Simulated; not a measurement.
# NaDyS2 (NaFeO2 type): from the first guess to the electronic structure

Program: an electronic-structure code. Level of theory: DFT PBEsol, scalar-relativistic, plane waves, PAW. These are calculated values, not measurements.

### 1 Starting point

Symmetry: R-3m, No. 166, trigonal system. Conventional cell: a = 3.942 Å, b = 3.942 Å, c = 21.465 Å, α = 90.00°, β = 90.00°, γ = 120.00°. Na (site symmetry -3m) has 6 S at 3.13 Å as nearest neighbours. Around Dy (site symmetry -3m) lie 6 S at 2.69 Å. S (site symmetry 3m) has 3 Dy at 2.69 Å and 3 Na at 3.13 Å as nearest neighbours.

Structure file:

```cif
data_structure
_symmetry_space_group_name_H-M 'R-3m:H'
_symmetry_Int_Tables_number 166
_cell_length_a 3.9417
_cell_length_b 3.9417
_cell_length_c 21.4649
_cell_angle_alpha 90.000
_cell_angle_beta 90.000
_cell_angle_gamma 120.000
_cell_volume 288.82
loop_
_atom_site_label
_atom_site_type_symbol
_atom_site_symmetry_multiplicity
_atom_site_Wyckoff_symbol
_atom_site_fract_x
_atom_site_fract_y
_atom_site_fract_z
_atom_site_occupancy
Na1 Na 3 b 0.33333 0.66667 0.16667 1
Dy1 Dy 3 a 0.00000 0.00000 0.00000 1
S1 S 6 c 0.00000 0.00000 0.26670 1
```

Starting moments: Dy 5.00 μB.

### 2 Full relaxation

The input, input.yaml:

```yaml
crystal:
  lattice:
    - [1.9708564101, 1.1378744789, 7.1549608431]
    - [-1.9708564101, 1.1378744789, 7.1549608431]
    - [0.0, -2.2757489578, 7.1549608431]
  atoms:
    - { symbol: Na, position: [0.5, 0.5, 0.5] }
    - { symbol: Dy, position: [0.0, 0.0, 0.0], spin: 5.0 }
    - { symbol: S, position: [0.2667, 0.2667, 0.2667] }
    - { symbol: S, position: [0.7333, 0.7333, 0.7333] }
basis:
  ecutwfc: 420
  ecutrho_ratio: 4
kpoints:
  mp_grid: { grid: [10, 10, 10] }
hamiltonian:
  xc: pbesol
scf:
  occupations: { method: gaussian, width: 0.05 }
output:
  forces: true
  stress: true
  eigenvalues: true
  populations: true
magnetization:
  spin_polarized: true
relax:
  f_tol: 0.01
  max_steps: 60
  cell: { stress_tol: 0.15 }
```

What time and memory should one allow on 4 threads of an Arm CPU, shared host?

About 2.2 min, with a peak of 0.79 GiB.
